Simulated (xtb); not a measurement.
# C2H3NZn (ZnMe(CN)): GFN2-xTB

What is the vertical singlet–triplet gap of C2H3NZn (ZnMe(CN)) at GFN2-xTB? 

The calculation is run with xtb 6.7.1.

10 further runs of the same task are left out: 10 set aside as unsound or not needed.

## 1. The structure to begin with

C2H3NZn has 7 atoms, charge 0, and is taken as a singlet. As SMILES, `[CH3][Zn][C]#N`. Geometry: a GFN2-xTB relaxation, a rough one for these elements and not checked as a minimum.

Bond lengths: Zn1–C2 2.008 Å, Zn1–C6 1.994 Å, C6–N7 1.146 Å, C2–H3 1.085 Å, C2–H4 1.086 Å, C2–H5 1.086 Å. Angles: C2–Zn1–C6 179.4°, Zn1–C6–N7 179.2°, Zn1–C2–H3 111.9°, Zn1–C2–H4 111.8°, Zn1–C2–H5 111.6°, H3–C2–H4 107.1°, H3–C2–H5 107.1°, H4–C2–H5 107.0°.

## 2. Energy and gradient at GFN2-xTB

Contents of mol.coord:

```
$coord
      0.016478411807     -0.003042459061     -1.108607831012  zn
     -0.001927520647     -0.027967946644      2.686283480678  c
      1.431278566792      1.214451391252      3.465436459122  h
      0.353208709954     -1.903426639029      3.438356683757  h
     -1.809148202672      0.587837105587      3.436939389163  h
      0.003269226196      0.040251166455     -4.876476059119  c
      0.006821911310      0.091897381441     -7.041932122589  n
$end
```

Run with:

```bash
$ xtb --grad --json -c 0 --uhf 0 --gfn 2 -P 1 -- mol.coord > out.txt
```

Output:

```text
* xtb version 6.7.1
[...]
          :  # basis functions                  19          :
[...]
          :  # electrons                        18          :
[...]
          :  Hamiltonian                  GFN2-xTB          :
[...]
          :  net charge                          0          :
          :  unpaired electrons                  0          :
[...]
   *** convergence criteria satisfied after 13 iterations ***
[...]
         ::                     SUMMARY                     ::
         :::::::::::::::::::::::::::::::::::::::::::::::::::::
         :: total energy              -9.186686849753 Eh    ::
         :: gradient norm              0.000539460055 Eh/a0 ::
         :: HOMO-LUMO gap              4.564251140373 eV    ::
         ::.................................................::
         :: SCC energy                -9.347380465172 Eh    ::
         :: -> isotropic ES            0.039166219662 Eh    ::
         :: -> anisotropic ES          0.004292886847 Eh    ::
         :: -> anisotropic XC          0.018605902024 Eh    ::
         :: -> dispersion             -0.002668257172 Eh    ::
         :: repulsion energy           0.160693615419 Eh    ::
         :: add. restraining           0.000000000000 Eh    ::
         :: total charge               0.000000000000 e     ::
         :::::::::::::::::::::::::::::::::::::::::::::::::::::
[...]
         9        2.0000           -0.3868763             -10.5274 (HOMO)
        10                         -0.2191432              -5.9632 (LUMO)
[...]
     #   Z          covCN         q      C6AA      α(0)
     1  30 zn       1.666     0.250   122.224    21.596
     2   6 c        3.606    -0.200    25.077     7.236
     3   1 h        0.925     0.049     2.332     2.388
     4   1 h        0.925     0.049     2.334     2.389
     5   1 h        0.925     0.049     2.335     2.390
     6   6 c        1.745    -0.008    31.522     9.081
     7   7 n        0.911    -0.189    25.094     7.245
[...]
     #   Z sym  total        # sym  WBO       # sym  WBO       # sym  WBO
 ---------------------------------------------------------------------------
     1  30 zn   1.681 --     2 c    0.820     6 c    0.678     7 n    0.103
     2   6 c    3.979 --     3 h    0.968     4 h    0.968     5 h    0.968
                             1 zn   0.820     6 c    0.206
     3   1 h    0.997 --     2 c    0.968
     4   1 h    0.997 --     2 c    0.968
     5   1 h    0.997 --     2 c    0.968
     6   6 c    3.823 --     7 n    2.934     1 zn   0.678     2 c    0.206
     7   7 n    3.085 --     6 c    2.934     1 zn   0.103
 ---------------------------------------------------------------------------
[...]
molecular dipole:
                 x           y           z       tot (Debye)
 q only:        0.002      -0.018       1.061
   full:        0.005      -0.026       1.586       4.032
molecular quadrupole (traceless):
[...]
          | TOTAL ENERGY               -9.186686849753 Eh   |
          | GRADIENT NORM               0.000539460055 Eh/α |
          | HOMO-LUMO GAP               4.564251140373 eV   |
           -------------------------------------------------
[...]
```

Standard error:

```text
normal termination of xtb
```

Wall time 0.03 s (1 thread of AMD EPYC 9R45 (Zen 5), shared host).

## 3. The triplet

Contents of start.xyz:

```xyz
7

Zn     0.00872000    -0.00161000    -0.58665000
C     -0.00102000    -0.01480000     1.42152000
H      0.75740000     0.64266000     1.83383000
H      0.18691000    -1.00725000     1.81950000
H     -0.95736000     0.31107000     1.81875000
C      0.00173000     0.02130000    -2.58052000
N      0.00361000     0.04863000    -3.72643000
```

Run with:

```bash
$ xtb start.xyz --grad --chrg 0 -u 2 --gfn 2 > start.out 2> xtb.err
```

Output:

```text
* xtb version 6.7.1
[...]
          :  # basis functions                  19          :
[...]
          :  # electrons                        18          :
[...]
          :  Hamiltonian                  GFN2-xTB          :
[...]
          :  net charge                          0          :
          :  unpaired electrons                  2          :
[...]
   *** convergence criteria satisfied after 24 iterations ***
[...]
         ::                     SUMMARY                     ::
         :::::::::::::::::::::::::::::::::::::::::::::::::::::
         :: total energy              -9.008434099149 Eh    ::
         :: gradient norm              0.149375737173 Eh/a0 ::
         :: HOMO-LUMO gap              0.030096548376 eV    ::
         ::.................................................::
         :: SCC energy                -9.169127714572 Eh    ::
         :: -> isotropic ES            0.035528538595 Eh    ::
         :: -> anisotropic ES          0.004113500109 Eh    ::
         :: -> anisotropic XC          0.008151270348 Eh    ::
         :: -> dispersion             -0.002641285298 Eh    ::
         :: repulsion energy           0.160693615423 Eh    ::
         :: add. restraining           0.000000000000 Eh    ::
         :: total charge              -0.000000000000 e     ::
         :::::::::::::::::::::::::::::::::::::::::::::::::::::
[...]
        10        0.6189           -0.2022446              -5.5034 (HOMO)
        11        0.3364           -0.2011386              -5.4733 (LUMO)
[...]
     #   Z          covCN         q      C6AA      α(0)
     1  30 Zn       1.666     0.219   122.641    21.633
     2   6 C        3.606    -0.170    24.436     7.143
     3   1 H        0.925     0.062     2.176     2.307
     4   1 H        0.925     0.058     2.219     2.329
     5   1 H        0.925     0.058     2.223     2.332
     6   6 C        1.745    -0.038    32.311     9.194
     7   7 N        0.911    -0.190    25.114     7.248
[...]
     #   Z sym  total        # sym  WBO       # sym  WBO       # sym  WBO
 ---------------------------------------------------------------------------
     1  30 Zn   1.449 --     6 C    0.637     2 C    0.634     7 N    0.108
     2   6 C    3.755 --     5 H    0.968     4 H    0.968     3 H    0.966
                             1 Zn   0.634     7 N    0.142
     3   1 H    0.993 --     2 C    0.966
     4   1 H    0.993 --     2 C    0.968
     5   1 H    0.993 --     2 C    0.968
     6   6 C    3.317 --     7 N    2.600     1 Zn   0.637
     7   7 N    2.850 --     6 C    2.600     2 C    0.142     1 Zn   0.108
 ---------------------------------------------------------------------------
[...]
molecular dipole:
                 x           y           z       tot (Debye)
 q only:        0.007      -0.017       1.433
   full:       -0.166      -0.150       1.976       5.053
molecular quadrupole (traceless):
[...]
          | TOTAL ENERGY               -9.008434099149 Eh   |
          | GRADIENT NORM               0.149375737173 Eh/α |
          | HOMO-LUMO GAP               0.030096548376 eV   |
           -------------------------------------------------
[...]
```

Standard error:

```text
normal termination of xtb
```

Run time: 0.03 s. Hardware: 1 thread of AMD EPYC 9R45 (Zen 5), shared host.

## 4. Summary of results

At GFN2-xTB:

| quantity | value |
| --- | --- |
| singlet: total energy | -9.18669 Eh |
| singlet: dipole moment | 4.03 D |
| singlet: HOMO energy | -10.53 eV |
| singlet: LUMO energy | -5.96 eV |
| singlet: HOMO–LUMO gap | 4.56 eV |
| singlet: dispersion energy | -7.01 kJ/mol |
| singlet: largest force on an atom | 0.019 eV/Å |
| singlet: mean polarisability (D4 model) | 52.3 bohr³ |
| triplet: total energy | -9.00843 Eh |
| triplet: dipole moment | 5.05 D |
| triplet: HOMO energy (partly filled) | -5.50 eV |
| triplet: LUMO energy | -5.47 eV |
| triplet: dispersion energy | -6.93 kJ/mol |
| triplet: largest force on an atom | 5.271 eV/Å |
| triplet: mean polarisability (D4 model) | 52.2 bohr³ |
| vertical energy of the triplet above the singlet | 4.851 eV |

In words: The method runs without spin polarisation, so open shells lack the exchange term that lowers high spin: such gaps come out too high and can have the wrong sign. At this shape the triplet lies 4.85 eV (468 kJ/mol) above the singlet. Mulliken charges (triplet) run from -0.19 on N7 to +0.22 on Zn1.
